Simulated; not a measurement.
# NiP3: a trial structure relaxed

Where does NiP3 go from the start given, Cu3Au (L1_2) type (Pm-3m, No. 221)?

Program: an electronic-structure code. Level of theory: DFT PBE, scalar-relativistic, plane waves, PAW. These are calculated values, not measurements.

**1. The starting structure**

It takes space group Pm-3m (No. 221, cubic). Conventional cell: a = 3.881 Å, b = 3.881 Å, c = 3.881 Å, α = 90.00°, β = 90.00°, γ = 90.00°. Ni (site symmetry m-3m) has 12 P at 2.74 Å as nearest neighbours. Around P (site symmetry 4/mmm) lie 4 Ni at 2.74 Å and 8 P at 2.74 Å.

Coordinates:

```cif
data_structure
_symmetry_space_group_name_H-M 'P 1'
_symmetry_Int_Tables_number 1
_cell_length_a 3.8807
_cell_length_b 3.8807
_cell_length_c 3.8807
_cell_angle_alpha 90.000
_cell_angle_beta 90.000
_cell_angle_gamma 90.000
_cell_volume 58.44
loop_
_atom_site_label
_atom_site_type_symbol
_atom_site_fract_x
_atom_site_fract_y
_atom_site_fract_z
_atom_site_occupancy
Ni1 Ni 0.00000 0.00000 0.00000 1
P1 P 0.00000 0.50000 0.50000 1
P2 P 0.50000 0.00000 0.50000 1
P3 P 0.50000 0.50000 0.00000 1
```

This is candidate A: Cu3Au (L1_2) type (Pm-3m, No. 221).

**2. Quick check of gap, pressure and forces (candidate A)**

input.yaml reads:

```yaml
crystal:
  lattice:
    - [3.8807474739, 0.0, 0.0]
    - [0.0, 3.8807474739, 0.0]
    - [0.0, 0.0, 3.8807474739]
  atoms:
    - { symbol: Ni, position: [0.0, 0.0, 0.0], spin: 2.0 }
    - { symbol: P, position: [0.0, 0.5, 0.5] }
    - { symbol: P, position: [0.5, 0.0, 0.5] }
    - { symbol: P, position: [0.5, 0.5, 0.0] }
basis:
  ecutwfc: 420
kpoints:
  mp_grid: { grid: [6, 6, 6] }
hamiltonian:
  xc: pbe
scf:
  occupations: { method: gaussian, width: 0.1 }
  lower_state_search: "off"
output:
  forces: true
  stress: true
  eigenvalues: true
  populations: true
magnetization:
  spin_polarized: true
```

Command:

```sh
$ dft run input.yaml --threads 1 --pin off --max-ram 2560MiB --backend cpu --events-out ev --progress --plain --runs-dir out
```

The log of the run (excerpt; [...] marks lines left out):

```text
[...]
SCF converged after 16 iterations
Magnetization: -0.0000 μB (16.5000 up, 16.5000 down)
Absolute magnetization: 0.0000 μB (∫|ρ↑−ρ↓|, with the PAW one-centre terms)
Spin contamination: 0.0000 ħ² per cell (⟨S²⟩ above its minimum at these occupations)
Per-site moments (μB) at R_I (Å): [(4.053945927776346e-7, 1.1319424276327426), (-1.359029372599124e-7, 1.1319424276327426), (-1.359029369161096e-7, 1.1319424276327426), (-1.3590293720328683e-7, 1.1319424276327426)]
Free energy (F): -8104.479359 eV
[...]
E sigma→0 (E₀):  -8104.473968 eV
Entropy (-TS):   -0.010782 eV (-2.695 meV/atom)
Fermi energy:    11.597085 eV
[...]
--- Forces (eV/Å), atoms counted from 1 ---
  atom   1  Ni    -0.00000000     0.00000000    -0.00000000
  atom   2  P      0.00000000     0.00000000     0.00000000
  atom   3  P      0.00000000    -0.00000000    -0.00000000
  atom   4  P      0.00000000    -0.00000000    -0.00000000
[...]
--- Stress (GPa, compression-positive) ---
       -7.307618       0.000000       0.000000
        0.000000      -7.307618       0.000000
        0.000000       0.000000      -7.307618
  P = ⅓ Tr σ = -7.3076 GPa (-73.076 kbar)
--- Band table (eV; the first three rows and the last of 40) ---
  k-point 0 ↑: bands = ["-91.3012", "-51.7265", "-51.7265", "-51.7265", "-3.5880", "3.7793", "3.7793", "6.0460", "6.0460", "6.0460", "9.8601", "9.8601", "9.8601", "10.3172", "10.3172", "10.9792", "12.4890", "12.4890", "12.4890", "15.1808", "15.1808", "15.1808"]
[...]
--- Löwdin populations: 4 sites ---
  site symbol       q [e]    m [muB]
     0     Ni     17.4637     0.0000
     1      P      5.0288    -0.0000
     2      P      5.0288    -0.0000
     3      P      5.0288    -0.0000
  spilling = 0.013636 (of n_electrons = 33.000000)
```

Wall time 11 s (1 thread of AMD EPYC (Zen 3), shared host); peak memory 0.36 GiB.

Site by site:

| atom | Löwdin electrons |
| --- | --- |
| Ni1 | 17.46 |
| P2 | 5.03 |
| P3 | 5.03 |
| P4 | 5.03 |

The Löwdin counts miss 0.45 of the 33 electrons, which the atomic orbitals do not span, so they are no charges.

From the probe: pressure -7.3 GPa, largest force 0.00 eV/Å, gap on this mesh none (metal). With stress or forces this large, a rough relaxation on a coarse mesh goes ahead of the careful one.

**3. Rough relaxation on the coarse mesh (candidate A)**

Edit input.yaml of step 2 so:

```diff
@@ -6,3 +6,3 @@
   atoms:
-    - { symbol: Ni, position: [0.0, 0.0, 0.0], spin: 2.0 }
+    - { symbol: Ni, position: [0.0, 0.0, 0.0] }
     - { symbol: P, position: [0.0, 0.5, 0.5] }
@@ -13,3 +13,3 @@
 kpoints:
-  mp_grid: { grid: [6, 6, 6] }
+  mp_grid: { grid: [4, 4, 4] }
 hamiltonian:
@@ -23,4 +23,6 @@
   eigenvalues: true
-  populations: true
-magnetization:
-  spin_polarized: true
+relax:
+  adjacent_minimum: "off"
+  f_tol: 0.04
+  max_steps: 70
+  cell: { stress_tol: 0.4 }
```

Command:

```sh
$ dft run input.yaml --threads 1 --pin off --max-ram 2560MiB --backend cpu --events-out ev --progress --plain --runs-dir out
```

The log of the run:

```text
Warning: RAYON_NUM_THREADS=1 ignored (pool sized by the plan → 1); use --threads N
Engine: dft, x86_64-unknown-linux-gnu
Pseudopotentials: kind: paw
Pseudopotential: Ni, paw, valence charge 18, recommended cutoff 420 eV (normal), Ni.paw
Pseudopotential: P, paw, valence charge 5, recommended cutoff 420 eV (normal), P.paw
Functional definition: PBE
  parameter kappa = 0.804
  parameter beta = 0.06672455060314922
  exchange = pbe_x(kappa = kappa, mu = beta*pi^2/3)
  correlation = pbe_c(beta = beta)
Crystal: 4 atoms, lattice volume = 58.445 Å³
Basis set: ecut = 420 eV, 1189 PW (Γ), exchange–correlation on 54×54×54 points (8 copies of the dense FFT grid, shifted against one another)
Bands: 21, of which v1, the nominal top of the filled ones, is band 17 counted from 1 (16 counted from 0)
Symmetry: 48 space group operations
Space group: Pm-3m (ITA 221), of the structure as read, at distance tolerance 3.9e-5 Å
k-points: 10 of 64
Non-local potential: Ni, projectors of the file, l = 0: 3, l = 1: 2, l = 2: 3, l = 3: 1
Non-local potential: P, projectors of the file, l = 0: 2, l = 1: 2, l = 2: 2
PAW form: soft (Blöchl's): semilocal exchange-correlation on the pseudo side does not see the compensation charge
PAW one-centre angular grid: Ni, 590 points (default); XC on 64 Gauss nodes
PAW one-centre angular grid: P, 110 points (default); XC on 64 Gauss nodes
Initial density: superposition of atomic densities (neutral atoms: chi_scale 0, normalization atom), corrected by the library's trained network
Initial wavefunctions: pseudopotential atomic-orbital guess
Functional: x = pbe(κ = 0.804, μ = 0.2195149727645171), c = pbe(β = 0.06672455060314922)
SCF iter   1: F=—  HF=-8104.615264 eV  |F-HF|=—  |Δ(HF+E_count)|=         —  Δρ=2.99e-2  dr2=6.32e-1  ethr=1.77e-3  ⟨swp⟩=6.2  Hψ=1047  notcnv=0
preconditioner: auto → Resta (q_TF=auto, 2.480 Å⁻¹)  ε∞=13.9  [insulator: Δε(μ)=0.246 eV  Ē_g=6.764 eV  σ=0.100 eV  W_gap=0.84  n_scr=18 (ndim 8)  ℏωp=24.3 eV  f_vac=0.000  D(μ)=1.68/eV (n_scr^D=6)  ε∞_Penn≈13.9]
SCF iter   2: F=—  HF=-8104.569602 eV  |F-HF|=—  |Δ(HF+E_count)|=   4.57e-2  Δρ=1.05e-2  dr2=1.20e-1  ethr=1.77e-3  ⟨swp⟩=1.6  Hψ=304  notcnv=0
SCF iter   3: F=—  HF=-8104.553115 eV  |F-HF|=—  |Δ(HF+E_count)|=   1.65e-2  Δρ=2.85e-3  dr2=6.20e-3  ethr=3.64e-4  ⟨swp⟩=1.6  Hψ=216  notcnv=0
SCF iter   4: F=—  HF=-8104.552493 eV  |F-HF|=—  |Δ(HF+E_count)|=   6.21e-4  Δρ=1.01e-3  dr2=4.21e-4  ethr=1.88e-5  ⟨swp⟩=2.1  Hψ=297  notcnv=0
SCF iter   5: F=—  HF=-8104.552464 eV  |F-HF|=—  |Δ(HF+E_count)|=   2.94e-5  Δρ=2.21e-4  dr2=3.43e-5  ethr=1.28e-6  ⟨swp⟩=1.9  Hψ=303  notcnv=0
SCF iter   6: F=—  HF=-8104.552475 eV  |F-HF|=—  |Δ(HF+E_count)|=   1.09e-5  Δρ=6.35e-5  dr2=1.92e-6  ethr=1.04e-7  ⟨swp⟩=1.7  Hψ=254  notcnv=0
SCF iter   7: F=—  HF=-8104.552475 eV  |F-HF|=—  |Δ(HF+E_count)|=   5.30e-8  Δρ=2.75e-5  dr2=4.07e-7  ethr=5.83e-9  ⟨swp⟩=1.7  Hψ=248  notcnv=0
SCF iter   8: F=-8104.552475 eV  HF=-8104.552475 eV  |F-HF|=9.80e-9  |Δ(HF+E_count)|=   2.63e-8  Δρ=4.73e-6  dr2=1.11e-8  ethr=3.03e-10  ⟨swp⟩=6.0  Hψ=901  notcnv=0
SCF 1 converged in 8 iterations: F = -8104.552475 eV  dr2 = 1.11e-8
relax step   1: F+E_penalty+E_count = -8104.55247464 eV  Δ(F+E_penalty+E_count) = +0.000e0 eV  max|allowed force component| = 2.728e-30 eV/Å  Δτ_max = 0.0000 Å  P = -8.109 GPa  Ω = 58.445 Å³  (8 SCF iters, dr2 threshold 1.00e-7 eV, accepted)
Crystal: 4 atoms, lattice volume = 54.198 Å³
Basis set: ecut = 420 eV, 1021 PW (Γ), exchange–correlation on 54×54×54 points (8 copies of the dense FFT grid, shifted against one another)
Initial density: handed on by an earlier stage of this run
Initial wavefunctions: those handed on with the density
iter 1 solved again at ethr=3.43e-4 eV; its pass at ethr=3.10e-3 eV (dr2=1.13e-1 eV) is discarded
SCF iter   1: F=—  HF=-8104.692452 eV  |F-HF|=—  |Δ(HF+E_count)|=         —  Δρ=1.26e-2  dr2=1.12e-1  ethr=3.43e-4  ⟨swp⟩=1.0  Hψ=1207  notcnv=0
preconditioner: auto → Resta (q_TF=auto, 2.512 Å⁻¹)  ε∞=13.6  [insulator: Δε(μ)=0.297 eV  Ē_g=7.112 eV  σ=0.100 eV  W_gap=0.83  n_scr=18 (ndim 8)  ℏωp=25.2 eV  f_vac=0.000  D(μ)=1.35/eV (n_scr^D=6)  ε∞_Penn≈13.6]
SCF iter   2: F=—  HF=-8104.683969 eV  |F-HF|=—  |Δ(HF+E_count)|=   8.48e-3  Δρ=4.67e-3  dr2=2.32e-2  ethr=3.41e-4  ⟨swp⟩=1.3  Hψ=214  notcnv=0
SCF iter   3: F=—  HF=-8104.680777 eV  |F-HF|=—  |Δ(HF+E_count)|=   3.19e-3  Δρ=1.25e-3  dr2=1.29e-3  ethr=7.04e-5  ⟨swp⟩=1.1  Hψ=211  notcnv=0
SCF iter   4: F=—  HF=-8104.680660 eV  |F-HF|=—  |Δ(HF+E_count)|=   1.17e-4  Δρ=4.94e-4  dr2=9.18e-5  ethr=3.90e-6  ⟨swp⟩=2.1  Hψ=277  notcnv=0
SCF iter   5: F=—  HF=-8104.680670 eV  |F-HF|=—  |Δ(HF+E_count)|=   9.99e-6  Δρ=6.10e-5  dr2=2.66e-6  ethr=2.78e-7  ⟨swp⟩=1.5  Hψ=219  notcnv=0
SCF iter   6: F=—  HF=-8104.680670 eV  |F-HF|=—  |Δ(HF+E_count)|=   1.06e-7  Δρ=3.13e-5  dr2=4.05e-7  ethr=1.21e-9  ⟨swp⟩=5.8  Hψ=963  notcnv=0
SCF iter   7: F=-8104.680670 eV  HF=-8104.680670 eV  |F-HF|=4.43e-8  |Δ(HF+E_count)|=   1.82e-8  Δρ=1.12e-5  dr2=5.87e-8  ethr=1.21e-9  ⟨swp⟩=3.2  Hψ=590  notcnv=0
SCF 2 converged in 7 iterations: F = -8104.680670 eV  dr2 = 5.87e-8
relax step   2: F+E_penalty+E_count = -8104.68066978 eV  Δ(F+E_penalty+E_count) = -1.282e-1 eV  max|allowed force component| = 2.013e-31 eV/Å  Δτ_max = 0.0000 Å  P = -0.880 GPa  Ω = 54.198 Å³  energy of the carried Pulay correction = +1.059e-3 eV  (7 SCF iters, dr2 threshold 4.00e-7 eV, accepted)
Crystal: 4 atoms, lattice volume = 53.723 Å³
iter 1 solved again at ethr=3.76e-6 eV; its pass at ethr=3.10e-3 eV (dr2=1.24e-3 eV) is discarded
SCF iter   1: F=—  HF=-8104.681984 eV  |F-HF|=—  |Δ(HF+E_count)|=         —  Δρ=1.43e-3  dr2=1.31e-3  ethr=3.76e-6  ⟨swp⟩=2.5  Hψ=1143  notcnv=0
preconditioner: auto → Resta (q_TF=auto, 2.515 Å⁻¹)  ε∞=13.6  [insulator: Δε(μ)=0.299 eV  Ē_g=7.126 eV  σ=0.100 eV  W_gap=0.83  n_scr=18 (ndim 8)  ℏωp=25.3 eV  f_vac=0.000  D(μ)=1.36/eV (n_scr^D=6)  ε∞_Penn≈13.6]
SCF iter   2: F=—  HF=-8104.681893 eV  |F-HF|=—  |Δ(HF+E_count)|=   9.06e-5  Δρ=5.16e-4  dr2=2.55e-4  ethr=3.76e-6  ⟨swp⟩=1.0  Hψ=210  notcnv=0
SCF iter   3: F=—  HF=-8104.681874 eV  |F-HF|=—  |Δ(HF+E_count)|=   1.94e-5  Δρ=1.51e-4  dr2=1.86e-5  ethr=7.73e-7  ⟨swp⟩=1.1  Hψ=211  notcnv=0
SCF iter   4: F=—  HF=-8104.681872 eV  |F-HF|=—  |Δ(HF+E_count)|=   1.64e-6  Δρ=4.40e-5  dr2=6.56e-7  ethr=5.63e-8  ⟨swp⟩=1.4  Hψ=219  notcnv=0
iter 5 did not close the SCF: its close was put off for the readings that it lacked (scf_convergence_deferred on its scf_iter line)
SCF iter   5: F=-8104.681872 eV  HF=-8104.681872 eV  |F-HF|=4.15e-9  |Δ(HF+E_count)|=   4.47e-8  Δρ=5.30e-6  dr2=1.53e-8  ethr=1.99e-9  ⟨swp⟩=2.3  Hψ=335  notcnv=0
SCF iter   6: F=-8104.681872 eV  HF=-8104.681872 eV  |F-HF|=7.49e-10  |Δ(HF+E_count)|=  8.90e-10  Δρ=1.84e-6  dr2=1.40e-9  ethr=4.64e-11  ⟨swp⟩=1.9  Hψ=626  notcnv=0
SCF 3 converged in 6 iterations: F = -8104.681872 eV  dr2 = 1.40e-9
relax step   3: F+E_penalty+E_count = -8104.68187243 eV  Δ(F+E_penalty+E_count) = -1.203e-3 eV  max|allowed force component| = 2.662e-30 eV/Å  Δτ_max = 0.0000 Å  P = +0.160 GPa  Ω = 53.723 Å³  energy of the carried Pulay correction = +1.183e-3 eV  (6 SCF iters, dr2 threshold 4.00e-7 eV, accepted)
Initial wavefunctions: pseudopotential atomic-orbital guess (no wavefunctions were taken with the density)
iter 1 solved again at ethr=7.56e-7 eV; its pass at ethr=3.10e-3 eV (dr2=2.49e-4 eV) is discarded
SCF iter   1: F=—  HF=-8104.680987 eV  |F-HF|=—  |Δ(HF+E_count)|=         —  Δρ=8.12e-5  dr2=9.14e-7  ethr=7.56e-7  ⟨swp⟩=2.9  Hψ=1524  notcnv=0
preconditioner: auto → Resta (q_TF=auto, 2.515 Å⁻¹)  ε∞=13.6  [insulator: Δε(μ)=0.297 eV  Ē_g=7.122 eV  σ=0.100 eV  W_gap=0.83  n_scr=18 (ndim 8)  ℏωp=25.3 eV  f_vac=0.000  D(μ)=1.36/eV (n_scr^D=6)  ε∞_Penn≈13.6]
SCF iter   2: F=—  HF=-8104.680998 eV  |F-HF|=—  |Δ(HF+E_count)|=   1.01e-5  Δρ=1.03e-4  dr2=3.47e-6  ethr=2.77e-9  ⟨swp⟩=2.0  Hψ=377  notcnv=0
SCF iter   3: F=—  HF=-8104.680997 eV  |F-HF|=—  |Δ(HF+E_count)|=   4.35e-7  Δρ=1.21e-5  dr2=1.24e-8  ethr=2.77e-9  ⟨swp⟩=2.0  Hψ=265  notcnv=0
SCF iter   4: F=—  HF=-8104.680997 eV  |F-HF|=—  |Δ(HF+E_count)|=   2.90e-9  Δρ=5.00e-6  dr2=1.07e-8  ethr=3.76e-11  ⟨swp⟩=2.0  Hψ=377  notcnv=0
SCF iter   5: F=—  HF=-8104.680997 eV  |F-HF|=—  |Δ(HF+E_count)|=   5.07e-9  Δρ=2.41e-6  dr2=2.88e-9  ethr=3.23e-11  ⟨swp⟩=2.3  Hψ=347  notcnv=0
SCF iter   6: F=-8104.680997 eV  HF=-8104.680997 eV  |F-HF|=1.27e-11  |Δ(HF+E_count)|=  1.44e-10  Δρ=1.64e-7  dr2=1.80e-11  ethr=7.76e-12  ⟨swp⟩=3.2  Hψ=585  notcnv=0
SCF 4 converged in 6 iterations: F = -8104.680997 eV  dr2 = 1.80e-11
relax step   4: F+E_penalty+E_count = -8104.68099712 eV  Δ(F+E_penalty+E_count) = +8.753e-4 eV  max|allowed force component| = 4.602e-30 eV/Å  Δτ_max = 0.0000 Å  P = +0.152 GPa  Ω = 53.723 Å³  stress off target by 1.52e-1 GPa  SCF on the basis re-selected at this cell (its energy is not comparable with the rows above)  (6 SCF iters)
basis re-selected at this cell: Δ(F+E_penalty+E_count) = +8.753e-4 eV, ΔP = -0.008 GPa vs the last step (what re-selecting the basis moved, of the pressure what is left beyond the Pulay correction that the steps carried, after the strain that the cell walked since its last selection, with what the two solves' SCF thresholds leave and, on support functions, any second-order correction that the steps lacked; it is no measure of the basis error at this ecutwfc). This SCF's stress stands 1.52e-1 GPa from its target on what of the cell is left free (relax.cell.stress_tol is 4.00e-1 GPa) and its largest allowed force component is 4.60e-30 eV/Å (relax.f_tol is 4.00e-2 eV/Å): within both
SCF converged after 6 iterations
Free energy (F): -8104.680997 eV
Harris-Foulkes:  -8104.680997 eV  (|F-HF|=1.27e-11)
Internal energy: -8104.674198 eV  (E = F + TS)
E sigma→0 (E₀):  -8104.677597 eV
Entropy (-TS):   -0.006799 eV (-1.700 meV/atom)
Fermi energy:    13.271400 eV
--- Per-component energies (eV) ---
  E_band       = -282.060020
  E_kinetic    = 492.929597
  E_local      = -4935.799470  (includes V_loc(G=0)·N_el)
  E_nonlocal   = 743.602473
  E_hartree    = 2133.421584
  E_xc         = -268.308216
  E_vxc        = -290.809543  (∫ρ·V_xc dr)
  E_paw        = -3343.447106  (= ΣΔE_a)
  E_vpaw       = -558.826414  (= ΣTr[D̂ρ^β])
  E_aug_tail   = 0.000540  (compensation charges beyond the density's cutoff)
  E_ewald      = -2927.073598
  E_smearing   = -0.006799  (= −TS)
  E_closure    = -0.000000  (closes the sum)
  Σ components = -8104.680997   (vs F -8104.680997, Δ=0.00e0)
--- Forces (eV/Å), atoms counted from 1 ---
  atom   1  Ni     0.00000000     0.00000000     0.00000000
  atom   2  P     -0.00000000     0.00000000    -0.00000000
  atom   3  P      0.00000000     0.00000000    -0.00000000
  atom   4  P     -0.00000000    -0.00000000    -0.00000000
  max |Σ_I F_I| component: 1.10e-29 eV/Å
--- Stress (GPa, compression-positive) ---
        0.152191      -0.000000       0.000000
       -0.000000       0.152191      -0.000000
        0.000000      -0.000000       0.152191
  P = ⅓ Tr σ = 0.1522 GPa (1.522 kbar)
--- Band table (eV; the first three rows and the last of 10) ---
  k-point 0: bands = ["-90.0680", "-50.4877", "-50.4877", "-50.4877", "-3.0266", "5.1503", "5.1503", "6.9362", "6.9362", "6.9362", "11.0359", "11.0359", "11.0359", "11.6844", "11.6844", "12.0329", "14.0181", "14.0181", "14.0181", "16.8845", "16.8845"]
  k-point 1: bands = ["-90.0680", "-50.4880", "-50.4877", "-50.4877", "-2.4527", "2.4440", "5.5685", "7.3035", "7.3035", "8.9866", "10.3897", "10.7333", "10.7333", "11.0843", "11.7786", "13.2033", "13.2033", "13.9947", "14.1669", "14.8000", "16.0767"]
  k-point 2: bands = ["-90.0680", "-50.4883", "-50.4876", "-50.4876", "-1.2777", "0.2283", "6.1992", "7.8227", "7.8227", "9.0871", "10.3402", "10.3402", "11.0443", "11.1335", "11.5058", "12.1288", "12.1288", "12.1821", "13.9883", "16.7126", "16.7126"]
  k-point 9: bands = ["-90.0680", "-50.4882", "-50.4882", "-50.4882", "2.2647", "2.2647", "2.2647", "4.2377", "6.1002", "6.1002", "6.1002", "11.1191", "11.4661", "11.4661", "11.8442", "11.8442", "11.8442", "18.3069", "18.3069", "18.5747", "18.5747"]
--- Relaxed structure (3 steps of the walk, 3 accepted, 1 SCFs on fresh bases) ---
  F+E_penalty+E_count = -8104.68099712 eV   max|allowed force component| = 4.602e-30 eV/Å   (the final SCF, on the basis selected at the relaxed cell)
  cell:  # Å, volume = 53.7228 Å³
    - [3.773285117634013, -3.3703774026776623e-34, 1.2839532962581572e-34]
    - [-3.3703774026776623e-34, 3.773285117634013, -3.2098832406453924e-35]
    - [1.2839532962581572e-34, -3.2098832406453924e-35, 3.773285117634013]
  atoms:
    - { symbol: Ni, position: [1.0027824392251387e-48, 9.692931446646804e-38, 2.5847817191098797e-37] }
    - { symbol: P, position: [4.329878830349357e-49, 0.5000000000000001, 0.5000000000000001] }
    - { symbol: P, position: [0.5000000000000001, -3.23097714888504e-38, 0.5000000000000001] }
    - { symbol: P, position: [0.5000000000000001, 0.5000000000000001, -7.754345157329642e-37] }
```

Run time: 8.9 s. Hardware: 1 thread of AMD EPYC (Zen 3), shared host; peak memory 0.33 GiB.

Step by step:

| step | E - E(step 1) (eV/cell) | largest force component (eV/Å) | pressure (GPa) | volume (Å³) |
| --- | --- | --- | --- | --- |
| 1 | 0.0000 | 0.0000 | -8.11 | 58.44 |
| 2 | -0.1282 | 0.0000 | -0.88 | 54.20 |
| 3 | -0.1294 | 0.0000 | 0.16 | 53.72 |
| 4 | -0.1285 | 0.0000 | 0.15 | 53.72 |

Step 1 is the start. Step 4 repeats the geometry before it on a plane-wave basis chosen anew for that cell, so its energy need not be comparable with the rows above.

|  | before | after | change |
| --- | --- | --- | --- |
| a (Å) | 3.881 | 3.773 | -2.8 % |
| b (Å) | 3.881 | 3.773 | -2.8 % |
| c (Å) | 3.881 | 3.773 | -2.8 % |
| volume (Å³/atom) | 14.61 | 13.43 | -8.1 % |
| shortest distance (Å) | 2.744 | 2.668 | -2.8 % |
| space group (0.01 Å) | Pm-3m | Pm-3m | same |

The run keeps the 48 symmetry operations of the start, so it could not have lowered the symmetry.

(Continued in part 2 of 2.)
